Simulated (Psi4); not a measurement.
# GeSiH3ClO (SMILES Cl[SiH]1[O][GeH2]1) at CAM-B3LYP/def2-SVP (ints tolerance 1e-08, sweep point 4)

What is the vertical singlet–triplet gap of GeSiH3ClO at CAM-B3LYP/def2-SVP (ints tolerance 1e-08, sweep point 4)? The job is set up through a Python script.

The calculation is run with Psi4 1.11.

4 further runs of the same task are left out: 4 set aside as unsound or not needed. Runs told in other sessions of the task aren't counted.

**1. The system as given**

The species is GeSiH3ClO (7 atoms), meant as a singlet with charge 0. As SMILES, `Cl[SiH]1[O][GeH2]1`. Geometry: relaxed at PBE0-D4/def2-TZVP.

Bond lengths: Cl1–Si2 2.039 Å, Si2–O3 1.633 Å, Si2–Ge4 2.255 Å, O3–Ge4 1.905 Å, Si2–H5 1.478 Å, Ge4–H6 1.535 Å, Ge4–H7 1.534 Å. Some angles: Cl1–Si2–O3 117.0°, Cl1–Si2–Ge4 122.5°, O3–Si2–Ge4 56.0°, Si2–O3–Ge4 78.8°, Si2–Ge4–O3 45.3°, Cl1–Si2–H5 107.1°, O3–Si2–H5 118.0°, Ge4–Si2–H5 126.8°, Si2–Ge4–H6 124.6°, Si2–Ge4–H7 122.6°.

**2. A single-point energy at CAM-B3LYP/def2-SVP (ints tolerance 1e-08, sweep point 4)**

run.py

```python
import psi4

psi4.set_memory(1600000000)
psi4.set_num_threads(1)
psi4.set_output_file('output.dat', False)

molecule = psi4.geometry("""
0 1
Cl     1.78900372    -4.70315038     1.23909342
Si    -0.50890325    -1.96191366    -0.19237412
O      0.75551250     0.02494438    -2.18716902
Ge     0.08465973     2.17866525     0.61775147
H     -2.90639878    -3.19722763    -0.91538333
H     -1.70113146     4.29742618    -0.24226289
H      2.60309774     3.23256551     1.59398399
units bohr
symmetry c1
""")

psi4.set_options({
    'puream': True,
    'scf_type': 'direct',
    'dft_radial_points': 99,
    'dft_spherical_points': 590,
    'ints_tolerance': 1e-08,
    'maxiter': 60,
})

e = psi4.energy("cam-b3lyp/def2-SVP")
print('E =', round(e, 9))
```

Started as:

```sh
python run.py
```

output.dat:

```text
[...]
  Running in c1 symmetry.
[...]
  Nuclear repulsion =  422.338159477213594
[...]
  Multiplicity = 1
[...]
  Nalpha       = 37
  Nbeta        = 37
[...]
    Number of basis functions: 97
[...]
   @DF-RKS iter   1: -2901.93082788300035   -2.05025e+00   2.45824e-02 ADIIS/DIIS
[...]
   @RKS iter  11: -2903.32528826851240   -1.20031e-08   2.56203e-07 DIIS
[...]
    Orbital Energies [Eh]
    ---------------------
    Doubly Occupied:
       1A   -398.795255     2A   -101.577344     3A    -66.255968
       4A    -49.856575     5A    -44.393615     6A    -44.391714
       7A    -44.391712     8A    -19.198018     9A     -9.534056
      10A     -7.301336    11A     -7.295460    12A     -7.295000
      13A     -6.316281    14A     -5.421204    15A     -4.495151
      16A     -4.489357    17A     -4.489285    18A     -3.784910
      19A     -3.783708    20A     -3.781727    21A     -1.319596
      22A     -1.315438    23A     -1.314906    24A     -1.310925
      25A     -1.309987    26A     -1.038530    27A     -0.915333
      28A     -0.631684    29A     -0.591694    30A     -0.484594
      31A     -0.474463    32A     -0.450587    33A     -0.430712
      34A     -0.408078    35A     -0.392960    36A     -0.369758
[...]
  @RKS Final Energy: -2903.32528826851240
   => Energetics <=
    Nuclear Repulsion Energy =            422.3381594772135941
    One-Electron Energy =               -4877.9507728390526609
    Two-Electron Energy =                1658.8110634849094822
    DFT Exchange-Correlation Energy =    -106.5237383915830094
    Empirical Dispersion Energy =           0.0000000000000000
    VV10 Nonlocal Energy =                  0.0000000000000000
    Total Energy =                      -2903.3252882685123950
[...]
 Multipole Moments:
 ------------------------------------------------------------------------------------
     Multipole            Electronic (a.u.)      Nuclear  (a.u.)        Total (a.u.)
 ------------------------------------------------------------------------------------
 L = 1.  Multiply by 2.5417464519 to convert [e a0] to [Debye]
 Dipole X            :          0.1391296           -0.6499355           -0.5108059
 Dipole Y            :          8.1115219           -7.7563367            0.3551852
 Dipole Z            :          2.7736571           -2.2149267            0.5587305
 Magnitude           :                                                    0.8362170
[...]
```

The script printed:

```text
E = -2903.325288269
```

It took 14 s on 1 thread of INTEL XEON PLATINUM 8581C at 2.10GHz (Emerald Rapids), shared host; peak memory 1.1 GiB.

**3. The triplet**

run.py

```python
import psi4

psi4.set_memory(1600000000)
psi4.set_num_threads(1)
psi4.core.set_output_file('clgeh3osi.out', False)

m = psi4.geometry("""
0 3
Cl     1.78900372    -4.70315038     1.23909342
Si    -0.50890325    -1.96191366    -0.19237412
O      0.75551250     0.02494438    -2.18716902
Ge     0.08465973     2.17866525     0.61775147
H     -2.90639878    -3.19722763    -0.91538333
H     -1.70113146     4.29742618    -0.24226289
H      2.60309774     3.23256551     1.59398399
units bohr
symmetry c1
""")

options = {'basis': 'def2-SVP', 'reference': 'uks', 'puream': True, 'scf_type': 'direct', 'dft_radial_points': 99, 'dft_spherical_points': 590, 'ints_tolerance': 1e-08, 'maxiter': 100}
psi4.set_options(options)

e_tot, wfn = psi4.energy("CAM-B3LYP", molecule=m, return_wfn=True)
print('E =', round(e_tot, 9))
```

Started as:

```sh
python run.py
```

clgeh3osi.out:

```text
[...]
  Running in c1 symmetry.
[...]
  Nuclear repulsion =  422.338159477213594
[...]
  Multiplicity = 3
[...]
  Nalpha       = 38
  Nbeta        = 36
[...]
    Number of basis functions: 97
[...]
   @DF-UKS iter   1: -2901.30084797306654   -1.42027e+00   2.58330e-02 ADIIS/DIIS
[...]
   @UKS iter  16: -2903.18733305599517   -1.74550e-08   3.11077e-07 DIIS
[...]
   @S^2 Observed:                2.006237435E+00
[...]
    Orbital Energies [Eh]
    ---------------------
    Alpha Occupied:
       1A   -398.802786     2A   -101.581551     3A    -66.249026
       4A    -49.864119     5A    -44.401171     6A    -44.399798
       7A    -44.398945     8A    -19.255129     9A     -9.538196
      10A     -7.305419    11A     -7.300162    12A     -7.299121
      13A     -6.325747    14A     -5.421371    15A     -4.503513
      16A     -4.501057    17A     -4.497209    18A     -3.785586
      19A     -3.783223    20A     -3.780596    21A     -1.328674
      22A     -1.326692    23A     -1.324314    24A     -1.321246
      25A     -1.319470    26A     -1.091872    27A     -0.921551
      28A     -0.663773    29A     -0.614055    30A     -0.515946
      31A     -0.503886    32A     -0.482744    33A     -0.441540
      34A     -0.424739    35A     -0.402362    36A     -0.397108
[...]
  @UKS Final Energy: -2903.18733305599517
   => Energetics <=
    Nuclear Repulsion Energy =            422.3381594772135941
    One-Electron Energy =               -4877.0817281484687555
    Two-Electron Energy =                1658.0829997475141226
    DFT Exchange-Correlation Energy =    -106.5267641322545700
    Empirical Dispersion Energy =           0.0000000000000000
    VV10 Nonlocal Energy =                  0.0000000000000000
    Total Energy =                      -2903.1873330559956230
  UHF NO Occupations:
  HONO-2 :   36  A 1.9979173
  HONO-1 :   37  A 1.0000000
[...]
 Multipole Moments:
 ------------------------------------------------------------------------------------
     Multipole            Electronic (a.u.)      Nuclear  (a.u.)        Total (a.u.)
 ------------------------------------------------------------------------------------
 L = 1.  Multiply by 2.5417464519 to convert [e a0] to [Debye]
 Dipole X            :          0.2568211           -0.6499355           -0.3931144
 Dipole Y            :          7.8121395           -7.7563367            0.0558028
 Dipole Z            :          2.3821056           -2.2149267            0.1671790
 Magnitude           :                                                    0.4308151
[...]
```

The script printed:

```text
E = -2903.187333056
```

It took 27 s on 1 thread of INTEL XEON PLATINUM 8581C at 2.10GHz (Emerald Rapids), shared host; peak memory 1.1 GiB.

**4. Summary of results**

At CAM-B3LYP/def2-SVP (ints tolerance 1e-08, sweep point 4):

```
                                        quantity           value
                           singlet: total energy  -2903.32529 Eh
                          singlet: dipole moment          2.13 D
                            singlet: HOMO energy        -8.34 eV
                            singlet: LUMO energy        -0.17 eV
                          singlet: HOMO–LUMO gap         8.16 eV
                           triplet: total energy  -2903.18733 Eh
                          triplet: dipole moment          1.10 D
     triplet: HOMO energy (highest over α and β)        -4.64 eV
      triplet: LUMO energy (lowest over α and β)        -3.93 eV
                                   triplet: ⟨S²⟩           2.006
vertical energy of the triplet above the singlet        3.754 eV
```

What this shows: At this shape the triplet lies 3.75 eV (362 kJ/mol) above the singlet.
